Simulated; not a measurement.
# RPA@PBE/STO-3G run of HNCO (isocyanic acid)

Aim: the electronic atomisation energy of HNCO (isocyanic acid) at RPA@PBE/STO-3G, from 5 runs. 

Program for the calculation: unnamed code.

62 further runs of the same task are left out: 2 that didn't finish, 60 set aside as unsound or not needed.

## (1) The system as given

HNCO has 4 atoms, charge 0, and is taken as a singlet. As SMILES, `N=C=O`. The shape is that of a PBE0-D4/def2-TZVP optimisation.

Bond lengths: N1–C2 1.208 Å, C2–O3 1.161 Å, N1–H4 1.004 Å. Angles: N1–C2–O3 173.0°, C2–N1–H4 125.4°.

## (2) The energy at RPA@PBE/STO-3G

Input file run.yaml:

```yaml
crystal:
  periodic: [false, false, false]
  atoms:
    - {symbol: N, position_ang: [0.505000, -0.390800, -0.422600]}
    - {symbol: C, position_ang: [-0.462300, 0.160800, 0.046400]}
    - {symbol: O, position_ang: [-1.461800, 0.645200, 0.383400]}
    - {symbol: H, position_ang: [1.419000, -0.415200, -0.007200]}
basis:
  gaussian: {orbitals: STO-3G}
accuracy: high
hamiltonian: {xc: pbe}
correlation: {method: rpa, frozen_orbitals: {C: 1, H: 0, "N": 1, O: 1}}
```

Launch:

```
$ dft run run.yaml --threads 1 --pin off --max-ram 2610MiB --events-out events.jsonl --progress --plain --runs-dir runs
```

The log of the run:

```text
Warning: RAYON_NUM_THREADS=1 ignored (pool sized by the plan → 1); use --threads N
Functional definition: PBE
  name "PBE"
  parameter kappa = 0.804
  parameter beta = 0.06672455060314922
  exchange = pbe_x(kappa = kappa, mu = beta*pi^2/3)
  correlation = pbe_c(beta = beta)
273 factors; integrals over basis functions are off by at most 2.9e-8 eV
mean field evaluation 1: about -4520.7999 eV, gradient 2.7e1 eV
mean field evaluation 2: about -4520.7331 eV, gradient 2.7e1 eV
mean field evaluation 4: about -4519.6331 eV, gradient 3.8e1 eV
mean field evaluation 8: about -4522.8724 eV, gradient 4.8e-2 eV
mean field evaluation 16: about -4522.8724 eV, gradient 1.0e-7 eV
mean field -4522.87243653 eV, -166.2124963295 hartree, gradient 8.7e-9 eV, S^2 0.000000; 0 other end points of the search recorded, 0 dependent functions left out
3 core orbitals not correlated: weight in the atoms' cores, before any rotation towards them, 1.000 or more for the frozen orbitals, at most 0.000 for the correlated occupied ones
reference -4502.88802746 eV, -165.4780828421 hartree; 8, 8 occupied and 5, 5 virtual orbitals, 273 factors
Total energy: -4511.43762465 eV, -165.7922747438 hartree
```

Run time: 1.1 s. Hardware: 1 thread of Arm Neoverse V1, shared host.

## (3) The C atom

Input file job.yaml:

```yaml
crystal:
  periodic: [false, false, false]
  atoms:
    - {symbol: C, position_ang: [0.000000, 0.000000, 0.000000]}
basis:
  gaussian:
    orbitals: STO-3G
magnetization:
  spin_polarized: true
  initial_magnetization: 2
hamiltonian:
  xc: pbe
correlation:
  method: rpa
  frozen_orbitals: {C: 1}
accuracy: high
```

Run the same way, it converges to -37.26175 Eh (log not shown).

## (4) The H atom

Input file molecule.yaml:

```yaml
crystal:
  periodic: [false, false, false]
  atoms:
    - {symbol: H, position_ang: [0.000000, 0.000000, 0.000000]}
basis:
  gaussian:
    orbitals: STO-3G
magnetization:
  spin_polarized: true
  initial_magnetization: 1
hamiltonian:
  xc: pbe
correlation:
  method: rpa
  frozen_orbitals: {H: 0}
accuracy: high
```

Launch:

```
$ dft run molecule.yaml --threads 1 --pin off --max-ram 2610MiB --events-out events.jsonl --progress --plain --runs-dir runs
```

The log of the run:

```text
Warning: RAYON_NUM_THREADS=1 ignored (pool sized by the plan → 1); use --threads N
[... 6 set-up lines as earlier in the session ...]
1 factors; integrals over basis functions are off by at most 4.6e-10 eV
mean field evaluation 1: about -12.6363 eV, gradient 0.0e0 eV
mean field evaluation 2: about -12.6363 eV, gradient 0.0e0 eV
mean field -12.63630448 eV, -0.4643756244 hartree, gradient 0.0e0 eV, S^2 0.750000; 0 other end points of the search recorded, 0 dependent functions left out
reference -12.69633895 eV, -0.4665818504 hartree; 1, 0 occupied and 0, 1 virtual orbitals, 1 factors
Total energy: -12.69633895 eV, -0.4665818504 hartree
```

It took 0.08 s on 1 thread of Arm Neoverse V1, shared host.

## (5) The N atom

Input file input.yaml:

```yaml
crystal:
  periodic: [false, false, false]
  atoms:
    - {symbol: "N", position_ang: [0.000000, 0.000000, 0.000000]}
basis:
  gaussian: {orbitals: STO-3G}
magnetization: {spin_polarized: true, initial_magnetization: 3}
hamiltonian: {xc: {name: PBE}}
correlation: {method: rpa, frozen_orbitals: {"N": 1}}
accuracy: high
```

Launch:

```
$ dft run input.yaml --threads 1 --pin off --max-ram 2610MiB --events-out events.jsonl --progress --plain --runs-dir runs
```

The log of the run:

```text
Warning: RAYON_NUM_THREADS=1 ignored (pool sized by the plan → 1); use --threads N
[... 6 set-up lines as earlier in the session ...]
15 factors; integrals over basis functions are off by at most 1.1e-9 eV
mean field evaluation 1: about -1464.3723 eV, gradient 5.8e-10 eV
mean field evaluation 2: about -1464.3726 eV, gradient 2.1e-9 eV
mean field -1464.37256364 eV, -53.8146991264 hartree, gradient 0.0e0 eV, S^2 3.750000; 0 other end points of the search recorded, 0 dependent functions left out
1 core orbitals not correlated: weight in the atoms' cores, before any rotation towards them, 1.000 or more for the frozen orbitals, at most 0.000 for the correlated occupied ones
reference -1461.76873496 eV, -53.7190101874 hartree; 4, 1 occupied and 0, 3 virtual orbitals, 15 factors
Total energy: -1462.52480619 eV, -53.7467952924 hartree
```

Wall time 0.18 s (1 thread of Arm Neoverse V1, shared host).

## (6) The O atom

Input file job.yaml:

```yaml
crystal:
  periodic: [false, false, false]
  atoms:
    - symbol: O
      position_ang: [0.000000, 0.000000, 0.000000]
basis:
  gaussian:
    orbitals: STO-3G
magnetization:
  spin_polarized: true
  initial_magnetization: 2
hamiltonian:
  xc: pbe
correlation:
  method: rpa
  frozen_orbitals: {O: 1}
accuracy: high
```

Launch:

```
$ dft run job.yaml --threads 1 --pin off --max-ram 2610MiB --events-out events.jsonl --progress --plain --runs-dir runs
```

The log of the run:

```text
Warning: RAYON_NUM_THREADS=1 ignored (pool sized by the plan → 1); use --threads N
[... 6 set-up lines as earlier in the session ...]
15 factors; integrals over basis functions are off by at most 1.1e-9 eV
mean field evaluation 1: about -2012.2475 eV, gradient 3.6e-12 eV
mean field evaluation 2: about -2012.2484 eV, gradient 1.5e-11 eV
mean field evaluation 4: about -2012.2472 eV, gradient 0.0e0 eV
mean field evaluation 8: about -2012.2481 eV, gradient 2.6e-2 eV
mean field evaluation 16: about -2012.2472 eV, gradient 3.0e-11 eV
mean field -2012.24843053 eV, -73.9487658709 hartree, gradient 5.6e-24 eV, S^2 2.000000; 8 other end points of the search recorded, 0 dependent functions left out
1 core orbitals not correlated: weight in the atoms' cores, before any rotation towards them, 1.000 or more for the frozen orbitals, at most 0.000 for the correlated occupied ones
reference -2008.31323932 eV, -73.8041502613 hartree; 4, 2 occupied and 0, 2 virtual orbitals, 15 factors
Total energy: -2009.25012359 eV, -73.8385801232 hartree
```

Run time: 0.48 s. Hardware: 1 thread of Arm Neoverse V1, shared host.

## (7) Outcome

Level: RPA@PBE/STO-3G, 3 core orbitals frozen.

| quantity | value |
| --- | --- |
| molecule: total energy | -165.79227 Eh |
| molecule: RPA correlation energy (valence) | -314.2 mEh |
| C atom: total energy | -37.26175 Eh |
| C atom: RPA correlation energy (valence) | -63.4 mEh |
| C atom: ⟨S²⟩ of the reference determinant | 2.000 |
| H atom: total energy | -0.46658 Eh |
| H atom: RPA correlation energy | 0.0 mEh |
| H atom: ⟨S²⟩ of the reference determinant | 0.750 |
| N atom: total energy | -53.74680 Eh |
| N atom: RPA correlation energy (valence) | -27.8 mEh |
| N atom: ⟨S²⟩ of the reference determinant | 3.750 |
| O atom: total energy | -73.83858 Eh |
| O atom: RPA correlation energy (valence) | -34.4 mEh |
| O atom: ⟨S²⟩ of the reference determinant | 2.000 |
| electronic atomisation energy | 13.023 eV |

What this shows: Taking the molecule apart into free atoms costs 13.02 eV (300 kcal/mol), before zero-point energy and without spin-orbit coupling. In a minimal basis such a difference can be off by several eV, whatever the method.
